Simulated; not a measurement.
# Ta2Ni3Ge: one candidate of a structure search

The task: take a trial cell of Ta2Ni3Ge to zero force and stress.

Program: an electronic-structure code. Level of theory: DFT PBE, scalar-relativistic, plane waves, PAW. These are calculated values, not measurements.

## 1. The starting structure

The structure is hexagonal, space group P6/mmm (No. 191). The conventional cell has a = 3.878 Å, b = 3.878 Å, c = 7.598 Å, α = 90.00°, β = 90.00°, γ = 120.00°. Ta (site symmetry 6mm) is surrounded by 6 Ni at 2.36 Å and 1 Ge at 2.45 Å and 1 Ta at 2.69 Å. Around Ni (site symmetry mmm) lie 4 Ni at 1.94 Å. Ge (site symmetry 6/mmm) has 2 Ta at 2.45 Å as nearest neighbours.

As a file:

```cif
data_structure
_symmetry_space_group_name_H-M 'P 1'
_symmetry_Int_Tables_number 1
_cell_length_a 3.8785
_cell_length_b 3.8785
_cell_length_c 7.5983
_cell_angle_alpha 90.000
_cell_angle_beta 90.000
_cell_angle_gamma 120.000
_cell_volume 98.98
loop_
_atom_site_label
_atom_site_type_symbol
_atom_site_fract_x
_atom_site_fract_y
_atom_site_fract_z
_atom_site_occupancy
Ta1 Ta 0.00000 0.00000 0.32288 1
Ta2 Ta 0.00000 0.00000 0.67712 1
Ni1 Ni 0.50000 0.00000 0.50000 1
Ni2 Ni 0.00000 0.50000 0.50000 1
Ni3 Ni 0.50000 0.50000 0.50000 1
Ge1 Ge 0.00000 0.00000 0.00000 1
```

A structure generator made this guess: random cell by space group and Wyckoff sites (P6/mmm, No. 191). Lengths come from tabulated atomic sizes and are only a guess.

## 2. The guess as it stands, on a coarse mesh

input.yaml

```yaml
crystal:
  lattice:
    - [3.87845916, 0.0, 0.0]
    - [-1.93922958, 3.35884416, 0.0]
    - [0.0, 0.0, 7.59826001]
  atoms:
    - { symbol: Ta, position: [0.0, 0.0, 0.32288409] }
    - { symbol: Ta, position: [0.0, 0.0, 0.67711591] }
    - { symbol: Ni, position: [0.5, 0.0, 0.5], spin: 2.0 }
    - { symbol: Ni, position: [0.0, 0.5, 0.5], spin: 2.0 }
    - { symbol: Ni, position: [0.5, 0.5, 0.5], spin: 2.0 }
    - { symbol: Ge, position: [0.0, 0.0, 0.0] }
basis:
  ecutwfc: 420
kpoints:
  mp_grid: { grid: [6, 6, 2] }
hamiltonian:
  xc: pbe
scf:
  occupations: { method: gaussian, width: 0.1 }
  lower_state_search: "off"
output:
  forces: true
  stress: true
  eigenvalues: true
  populations: true
magnetization:
  spin_polarized: true
```

The run is started by

```bash
dft run input.yaml --threads 1 --pin off --max-ram 2560MiB --backend cpu --events-out ev --progress --plain --runs-dir out
```

What it wrote, cut to the lines that bear on the results:

```text
Warning: RAYON_NUM_THREADS=1 ignored (pool sized by the plan → 1); use --threads N
[...]
Pseudopotentials: kind: paw
Pseudopotential: Ta, paw, valence charge 13, recommended cutoff 420 eV (normal), Ta.paw
Pseudopotential: Ni, paw, valence charge 18, recommended cutoff 420 eV (normal), Ni.paw
Pseudopotential: Ge, paw, valence charge 14, recommended cutoff 420 eV (normal), Ge.paw
Functional definition: PBE
[...]
Crystal: 6 atoms, lattice volume = 98.984 Å³
Basis set: ecut = 420 eV, 1933 PW (Γ), exchange–correlation on 54×54×108 points (8 copies of the dense FFT grid, shifted against one another)
Bands: 60, of which v1, the nominal top of the filled ones, is band 47 counted from 1 (46 counted from 0)
Symmetry: 24 space group operations
Space group: P6/mmm (ITA 191), of the structure as read, at distance tolerance 4.6e-5 Å
[...]
WARN: the starting moments were not kept: the SCF closed with an absolute magnetisation of 1.9e-5 μB, where they sum to 6 μB in size (3 sites). That is at most 0.1 of that sum. Measured as dr2_m measures the in/out step, that magnetisation stands 1.7e-11 eV from none, at or under the [...]
--- Forces (eV/Å), atoms counted from 1 ---
  atom   1  Ta     0.00000000     0.00000000    -6.23902631
  atom   2  Ta    -0.00000000     0.00000000     6.23902631
  atom   3  Ni     0.00000000    -0.00000000    -0.00000000
  atom   4  Ni     0.00000000    -0.00000000     0.00000000
  atom   5  Ni     0.00000000    -0.00000000    -0.00000000
  atom   6  Ge     0.00000000     0.00000000     0.00000000
[...]
--- Stress (GPa, compression-positive) ---
       87.689396      -0.000000       0.000000
        0.000000      87.689396       0.000000
        0.000000       0.000000      50.183442
  P = ⅓ Tr σ = 75.1874 GPa (751.874 kbar)
--- Band table (eV; the first three rows and the last of 28) ---
[...]
--- Löwdin populations: 6 sites ---
  site symbol       q [e]    m [muB]
     0     Ta     12.9245     0.0000
     1     Ta     12.9245     0.0000
     2     Ni     17.7029    -0.0000
     3     Ni     17.7029    -0.0000
     4     Ni     17.7029    -0.0000
     5     Ge     14.3376    -0.0000
  spilling = 0.007495 (of n_electrons = 94.000000)
```

Wall time 32 s (1 thread of Intel Xeon at 2.70GHz, shared host); peak memory 0.5 GiB.

By site:

| atom | Löwdin electrons |
| --- | --- |
| Ta1 | 12.92 |
| Ta2 | 12.92 |
| Ni3 | 17.70 |
| Ni4 | 17.70 |
| Ni5 | 17.70 |
| Ge6 | 14.34 |

The Löwdin counts miss 0.70 of the 94 electrons, which the atomic orbitals do not span, so they are no charges.

Read-out: pressure 75.2 GPa, largest force 6.24 eV/Å, gap on this mesh none (metal). A guess like this is first relaxed loosely on the coarse mesh.

(Continued in part 2 of 3.)
